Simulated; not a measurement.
# Ti2H: a closer look at a trial structure, part 3 of 3

The task, for Ti2H: compute bands, density of states and charges, tighten the relaxation and test it by its phonons.

DFT PBE, scalar-relativistic, plane waves, PAW.

### 5 Changed: occupations.width 0.2, accuracy high

The input, input.yaml:

```yaml
crystal:
  lattice:
    - [2.788371781, 0.0, 0.0]
    - [0.0, 2.788371781, 0.0]
    - [0.0, 0.0, 4.6845216721]
  atoms:
    - { symbol: Ti, position: [0.0, 0.0, 0.3146146857] }
    - { symbol: Ti, position: [0.5, 0.5, 0.829331465] }
    - { symbol: H, position: [0.5, 0.5, 0.2540828193] }
basis:
  ecutwfc: 420
kpoints:
  mp_grid: { grid: [16, 16, 10] }
hamiltonian:
  xc: pbe
scf:
  occupations: { method: fermi_dirac, width: 0.2 }
output:
  forces: true
  eigenvalues: true
  stress: true
accuracy: high
```

Command:

```bash
> dft run input.yaml --threads 1 --pin off --max-ram 2560MiB --backend cpu --events-out ev --progress --plain --runs-dir out
```

What it wrote, shortened:

```text
Warning: RAYON_NUM_THREADS=1 ignored (pool sized by the plan → 1); use --threads N
band count auto-derived: 18 (N_el = 25.0; filled up to band 13; 17 by the electrons, moments and atoms)
[...]
Pseudopotentials: kind: paw
Pseudopotential: Ti, paw, valence charge 12, recommended cutoff 420 eV (normal), Ti.paw
Pseudopotential: H, paw, valence charge 1, recommended cutoff 420 eV (normal), H.paw
Functional definition: PBE
[...]
Crystal: 3 atoms, lattice volume = 36.422 Å³
[...]
  atom   3  H     -0.00000000     0.00000000     0.00909568
[...]
--- Stress (GPa, compression-positive) ---
        0.517315       0.000000       0.000000
        0.000000       0.517315       0.000000
        0.000000       0.000000       0.132858
  P = ⅓ Tr σ = 0.3892 GPa (3.892 kbar)
--- Band table (eV; the first three rows and the last of 270) ---
  k-point 0: bands = ["-43.6169", "-43.5212", "-20.0600", "-19.6355", "-19.6355", "-19.5613", "-19.5168", "-19.5168", "4.3583", "9.2958", "11.5026", "13.0182", "13.2798", "14.3759", "14.4325", "14.4325", "16.0569", "16.5795"]
[...]
```

Wall time 39 s (1 thread of AMD EPYC (Zen 3), shared host); peak memory 0.48 GiB.

```tsv
run	ending	energy change	pressure (GPa)	gap (eV)	force (eV/Å)	cycles	time
step 4	converged	0	0.0	0.00	0.00	45	3.7 min
variant	converged	-2.6 meV/atom (σ→0)	0.4	0.00	0.05	11	39 s
```

Changing the smearing and accuracy level moves the energy by -2.6 meV/atom (σ→0 values), and the pressure goes from 0.0 to 0.4 GPa and the largest force goes from 0.00 to 0.05 eV/Å.

### 6 Linear response at Γ

The input, input.yaml:

```yaml
crystal:
  lattice:
    - [2.788371781, 0.0, 0.0]
    - [0.0, 2.788371781, 0.0]
    - [0.0, 0.0, 4.6845216721]
  atoms:
    - { symbol: Ti, position: [0.0, 0.0, 0.3146146857] }
    - { symbol: Ti, position: [0.5, 0.5, 0.829331465] }
    - { symbol: H, position: [0.5, 0.5, 0.2540828193] }
basis:
  ecutwfc: 420
kpoints:
  mp_grid: { grid: [16, 16, 10] }
hamiltonian:
  xc: pbe
scf:
  occupations: { method: fermi_dirac, width: 0.15 }
output:
  eigenvalues: true
phonons:
  method: dfpt
  eigenvectors: true
```

Command:

```bash
> dft run input.yaml --threads 1 --pin off --max-ram 2560MiB --backend cpu --events-out ev --progress --plain --runs-dir out
```

What it wrote:

```text
Warning: RAYON_NUM_THREADS=1 ignored (pool sized by the plan → 1); use --threads N
zone centre: on kpoints.mp_grid the ground state, and the responses unless they are solved on pairs of k-points, stand on 486 of the mesh's 2560 k-points, reduced under 4 symmetry operations, with k and −k counted as one. Each operation leaves every solved displacement unchanged or reverses it
Engine: dft, x86_64-unknown-linux-gnu
Pseudopotentials: kind: paw
Pseudopotential: Ti, paw, valence charge 12, recommended cutoff 420 eV (normal), Ti.paw
Pseudopotential: H, paw, valence charge 1, recommended cutoff 420 eV (normal), H.paw
Functional definition: PBE
  parameter kappa = 0.804
  parameter beta = 0.06672455060314922
  exchange = pbe_x(kappa = kappa, mu = beta*pi^2/3)
  correlation = pbe_c(beta = beta)
Crystal: 3 atoms, lattice volume = 36.422 Å³
Basis set: ecut = 420 eV, 715 PW (Γ), exchange–correlation on 40×40×64 points (8 copies of the dense FFT grid, shifted against one another)
Bands: 17, of which v1, the nominal top of the filled ones, is band 13 counted from 1 (12 counted from 0)
Symmetry: 8 space group operations
k-points: 486 of 2560 (irreducible under 4 space group operations, time reversal used)
Non-local potential: Ti, projectors of the file, l = 0: 3, l = 1: 2, l = 2: 3, l = 3: 1
Non-local potential: H, projectors of the file, l = 0: 2, l = 1: 1
PAW form: soft (Blöchl's): semilocal exchange-correlation on the pseudo side does not see the compensation charge
PAW one-centre angular grid: Ti, 590 points (default); XC on 64 Gauss nodes
PAW one-centre angular grid: H, 110 points (default); XC on 64 Gauss nodes
Initial density: superposition of atomic densities (neutral atoms: chi_scale 0, normalization atom), corrected by the library's trained network
Initial wavefunctions: pseudopotential atomic-orbital guess
Functional: x = pbe(κ = 0.804, μ = 0.2195149727645171), c = pbe(β = 0.06672455060314922)
SCF iter   1: F=—  HF=-5015.922240 eV  |F-HF|=—  |Δ(HF+E_count)|=         —  Δρ=2.13e-2  dr2=4.15e-1  ethr=1.77e-3  ⟨swp⟩=4.0  Hψ=33093  notcnv=0
preconditioner: auto → none  [metal: Δε(μ)=0.006 eV  Ē_g=3.990 eV  σ=0.150 eV  W_gap=0.01  n_scr=6 (ndim 8)  ℏωp=18.5 eV  f_vac=0.000  D(μ)=3.49/eV (n_scr^D=46)  sad-step TF]
SCF iter   2: F=—  HF=-5015.917481 eV  |F-HF|=—  |Δ(HF+E_count)|=   4.76e-3  Δρ=1.96e-2  dr2=3.43e-1  ethr=1.66e-3  ⟨swp⟩=1.0  Hψ=12150  notcnv=0
SCF iter   3: F=—  HF=-5015.897967 eV  |F-HF|=—  |Δ(HF+E_count)|=   1.95e-2  Δρ=4.38e-3  dr2=1.04e-2  ethr=1.37e-3  ⟨swp⟩=2.1  Hψ=10304  notcnv=0
SCF iter   4: F=—  HF=-5015.898547 eV  |F-HF|=—  |Δ(HF+E_count)|=   5.80e-4  Δρ=2.39e-3  dr2=5.97e-3  ethr=4.15e-5  ⟨swp⟩=2.2  Hψ=12113  notcnv=0
SCF iter   5: F=—  HF=-5015.897380 eV  |F-HF|=—  |Δ(HF+E_count)|=   1.17e-3  Δρ=9.44e-4  dr2=8.78e-4  ethr=2.39e-5  ⟨swp⟩=2.2  Hψ=12105  notcnv=0
SCF iter   6: F=—  HF=-5015.897187 eV  |F-HF|=—  |Δ(HF+E_count)|=   1.93e-4  Δρ=2.01e-4  dr2=1.73e-5  ethr=3.51e-6  ⟨swp⟩=2.0  Hψ=10529  notcnv=0
SCF iter   7: F=—  HF=-5015.897185 eV  |F-HF|=—  |Δ(HF+E_count)|=   1.65e-6  Δρ=4.93e-5  dr2=6.97e-7  ethr=6.91e-8  ⟨swp⟩=2.1  Hψ=10064  notcnv=0
SCF iter   8: F=—  HF=-5015.897185 eV  |F-HF|=—  |Δ(HF+E_count)|=   5.65e-7  Δρ=8.29e-6  dr2=1.26e-8  ethr=2.79e-9  ⟨swp⟩=2.3  Hψ=11588  notcnv=0
SCF iter   9: F=—  HF=-5015.897185 eV  |F-HF|=—  |Δ(HF+E_count)|=   7.25e-9  Δρ=1.75e-6  dr2=6.26e-10  ethr=5.05e-11  ⟨swp⟩=2.1  Hψ=13662  notcnv=0
SCF iter  10: F=—  HF=-5015.897185 eV  |F-HF|=—  |Δ(HF+E_count)|=  5.37e-10  Δρ=3.99e-7  dr2=5.60e-11  ethr=2.50e-12  ⟨swp⟩=2.0  Hψ=10563  notcnv=0
SCF iter  11: F=-5015.897185 eV  HF=-5015.897185 eV  |F-HF|=9.09e-13  |Δ(HF+E_count)|=  6.37e-12  Δρ=9.78e-8  dr2=2.85e-12  ethr=1.00e-12  ⟨swp⟩=4.3  Hψ=30511  notcnv=0
the search or the solves at the SCF's close seem to have found levels that the self-consistency loop had missed (the run counts 23). By its estimate they hold 2.29e-12 electrons. The energies and the density leave them out; if the run goes on with those levels, later outputs use occupations computed again with them
SCF 1 converged in 11 iterations: F = -5015.897185 eV  dr2 = 2.85e-12
DFPT response loops at Γ: preconditioner auto → Kerker (q_TF=auto, 2.562 Å⁻¹) (partly filled bands, converged f_vac=0.000); β = 1.00, the filter's whole step (`scf.mixing.beta` (0.50) is not read by the response loops under this deck's `scf.mixing.preconditioner`; to damp them name `kerker` or `kerker_dos`, under which they read `scf.mixing.beta`, and type it under 1.00, their step now; both keys bind the ground state too); Broyden in place of MSR1
```

Wall time 5.9 min (1 thread of AMD EPYC (Zen 3), shared host).

It was stopped at the time limit.

### 7 Summary of results

What follows sums up all 3 parts.

```
                 quantity                         value
                      gap                  none (metal)
states at the Fermi level          4.43 per eV per cell
            Bader charges  Ti +0.29 to +0.51, H -0.80 e
```

Bands cross the Fermi level: a metal at this level of theory. Of the projected weight within 0.25 eV of the Fermi level, the largest part is Ti 3d (95 %). Bader charges go up to 0.8 e.
